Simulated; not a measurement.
# BaCd: one candidate structure, part 2 of 2

Where does BaCd go from the start given, CuPt (L1_1) type (R-3m, No. 166)?

DFT PBE, scalar-relativistic, plane waves, PAW. Earlier steps stand in the parts before.

### 4 Second relaxation, mesh chosen anew

File input.yaml:

```yaml
crystal:
  lattice:
    - [2.3189921372, 1.3388707346, 4.8533475742]
    - [-2.3189921372, 1.3388707346, 4.8533475742]
    - [0.0, -2.6777414693, 4.8533475742]
  atoms:
    - { symbol: Ba, position: [0.0, 0.0, 0.0] }
    - { symbol: Cd, position: [0.5, 0.5, 0.5] }
basis:
  ecutwfc: 420
kpoints:
  mp_grid: { grid: [12, 12, 12] }
hamiltonian:
  xc: pbe
scf:
  occupations: { method: gaussian, width: 0.1 }
output:
  forces: true
  stress: true
  eigenvalues: true
relax:
  adjacent_minimum: "off"
  f_tol: 0.01
  max_steps: 80
  cell: { stress_tol: 0.05 }
```

Run with:

```bash
dft run input.yaml --threads 1 --pin off --max-ram 2560MiB --backend cpu --events-out ev --progress --plain --runs-dir out
```

Output (excerpt; [...] marks lines left out):

```text
Warning: RAYON_NUM_THREADS=1 ignored (pool sized by the plan → 1); use --threads N
[...]
Pseudopotentials: kind: paw
Pseudopotential: Ba, paw, valence charge 10, recommended cutoff 420 eV (normal), Ba.paw
Pseudopotential: Cd, paw, valence charge 20, recommended cutoff 420 eV (normal), Cd.paw
Functional definition: PBE
[...]
Crystal: 2 atoms, lattice volume = 90.413 Å³
Basis set: ecut = 420 eV, 1763 PW (Γ), exchange–correlation on 80×80×80 points (8 copies of the dense FFT grid, shifted against one another)
Bands: 19, of which v1, the nominal top of the filled ones, is band 15 counted from 1 (14 counted from 0)
Symmetry: 12 space group operations
Space group: R-3m (ITA 166), of the structure as read, at distance tolerance 4.5e-5 Å
k-points: 189 of 1728
[...]
SCF iter   1: F=—  HF=-14204.273002 eV  |F-HF|=—  |Δ(HF+E_count)|=         —  Δρ=1.25e-3  dr2=4.20e-3  ethr=1.77e-3  ⟨swp⟩=7.0  Hψ=19955  notcnv=0
[...]
--- Stress (GPa, compression-positive) ---
       -0.015016      -0.000000       0.000000
       -0.000000      -0.015016      -0.000000
        0.000000      -0.000000       0.017656
  P = ⅓ Tr σ = -0.0041 GPa (-0.041 kbar)
--- Band table (eV; the first three rows and the last of 189) ---
  k-point 0: bands = ["-95.6500", "-56.6981", "-56.6935", "-56.6935", "-21.4667", "-6.6495", "-6.5415", "-6.5415", "-1.5479", "-1.5479", "-1.5311", "-1.4899", "-1.4899", "2.4090", "7.9480", "9.2348", "9.3074", "9.3074", "10.3338"]
[...]
--- Relaxed structure (1 steps of the walk, 1 accepted, 1 SCFs on fresh bases) ---
  F+E_penalty+E_count = -14204.27194035 eV   max|allowed force component| = 1.473e-29 eV/Å   (the final SCF, on the basis selected at the relaxed cell)
  cell:  # Å, volume = 90.4129 Å³
    - [2.3189921371760005, 1.3388707346305229, 4.853347574204598]
    - [-2.3189921371760005, 1.3388707346305229, 4.853347574204598]
    - [0.0, -2.6777414693110453, 4.8533475741908045]
  atoms:
    - { symbol: Ba, position: [0.0, 0.0, 0.0] }
    - { symbol: Cd, position: [0.5, 0.5, 0.5] }
```

It took 48 s on 1 thread of Arm Neoverse V1, shared host; peak memory 0.58 GiB.

Relaxation path:

| step | E - E(step 1) (eV/cell) | largest force component (eV/Å) | pressure (GPa) | volume (Å³) |
| --- | --- | --- | --- | --- |
| 1 | 0.0000 | 0.0000 | 0.00 | 90.41 |
| 2 | 0.0000 | 0.0000 | 0.00 | 90.41 |

Step 1 is the start. Step 2 repeats the geometry before it on a plane-wave basis chosen anew for that cell, so its energy need not be comparable with the rows above.

Lengths and angles in the start's conventional setting:

|  | before | after | change |
| --- | --- | --- | --- |
| a (Å) | 4.638 | 4.638 | 0.0 % |
| b (Å) | 4.638 | 4.638 | 0.0 % |
| c (Å) | 14.560 | 14.560 | 0.0 % |
| volume (Å³/atom) | 45.21 | 45.21 | 0.0 % |
| shortest distance (Å) | 3.614 | 3.614 | 0.0 % |
| space group (0.01 Å) | R-3m | R-3m | same |

Forces and stress were held to the start's 12 operations: a distortion of lower symmetry was not tested.

### 5 Results

The summary covers parts 1 to 2. Changes of volume or cell count from the first structure of part 1.

Formation energies count from the elements, computed with the same settings in runs not shown here.

| quantity | value |
| --- | --- |
| cell (conventional) | a = 4.638 Å, b = 4.638 Å, c = 14.560 Å, α = 90.00°, β = 90.00°, γ = 120.00° |
| space group | R-3m (No. 166) |
| volume | 45.21 Å³/atom |
| gap on the mesh | none (metal) |
| formation energy from the elements | -0.137 eV/atom |

In words: The space group stayed R-3m, and from the first guess the volume went from 37.89 to 45.21 Å³/atom. With -0.14 eV/atom it lies under the elements, which doesn't yet make it stable against other compounds of them.
